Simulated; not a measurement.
A first try at an active-space calculation of GeH₂O, SMILES [OH][GeH], using the Python package of the program (0.2.0).

`geh2o_cas.py`:
```python
import dft as az

geh2o = (
    az.Crystal.molecule()
    .atom("O", (-0.1038, -0.7995, 0.6077))
    .atom("Ge", (0.328, 0.5436, -0.5331))
    .atom("H", (0.6289, -1.3076, 0.6848))
    .atom("H", (-0.7976, 1.5032, -0.7797))
)

base = geh2o.calculation()
base = base.basis(gaussian="def2-SVP")
base = base.stress()
base = base.correlation(active_electrons=4, active_orbitals=5)
for method in [None]:
    report = (base if method is None else base.correlation(method)).run().report
    space = report["configurations"]
    state = space["states"][0]
    print(method or "casscf", f"total {report['free_energy_ev'] / 27.211386246:.6f} Ha, active-space state {state['energy']['hartree']:.6f} Ha, mean field {report['reference_energy_ev'] / 27.211386246:.6f} Ha")
    print("  determinants", state["n_determinants"], " natural occupations", [round(n, 3) for n in space["natural_occupations"]])
```

Running `python geh2o_cas.py` prints:
```text
Traceback (most recent call last):
  File "geh2o_cas.py", line 16, in <module>
    report = (base if method is None else base.correlation(method)).run().report
             ~~~~~~~~~~~~~~~~~~~~~~~~~~~~~~~~~~~~~~~~~~~~~~~~~~~~~~~~~~^^
  ...
dft.RefusalError: invalid value for `basis.gaussian`: such a run doesn't read output.stress; remove what it names
```
(Library frames cut from the traceback.)

Find the fault and give the corrected script.

The fault: a molecule has no stress. Mended:

```diff
--- before
+++ after
@@ -12,3 +12,2 @@
 base = base.basis(gaussian="def2-SVP")
-base = base.stress()
 base = base.correlation(active_electrons=4, active_orbitals=5)
```

With that change:

```console
$ python geh2o_cas.py
casscf total -2151.097878 Ha, active-space state -2151.097878 Ha, mean field -2151.040063 Ha
  determinants 100  natural occupations [1.974, 1.973, 0.026, 0.025, 0.002]
```

Total energies depend on the basis set; only differences at equal settings carry meaning. The geometry is a force-field or estimated start, not a minimum of this method, and the basis set is short of its limit. The active space starts as a window about the frontier orbitals and is then optimised, not chosen by chemistry. Finished in 7 s on 1 thread of Arm Neoverse V1 (shared host), peak memory 0.18 GiB.

(Lines on the test bed's own set-up are left out of the output.)
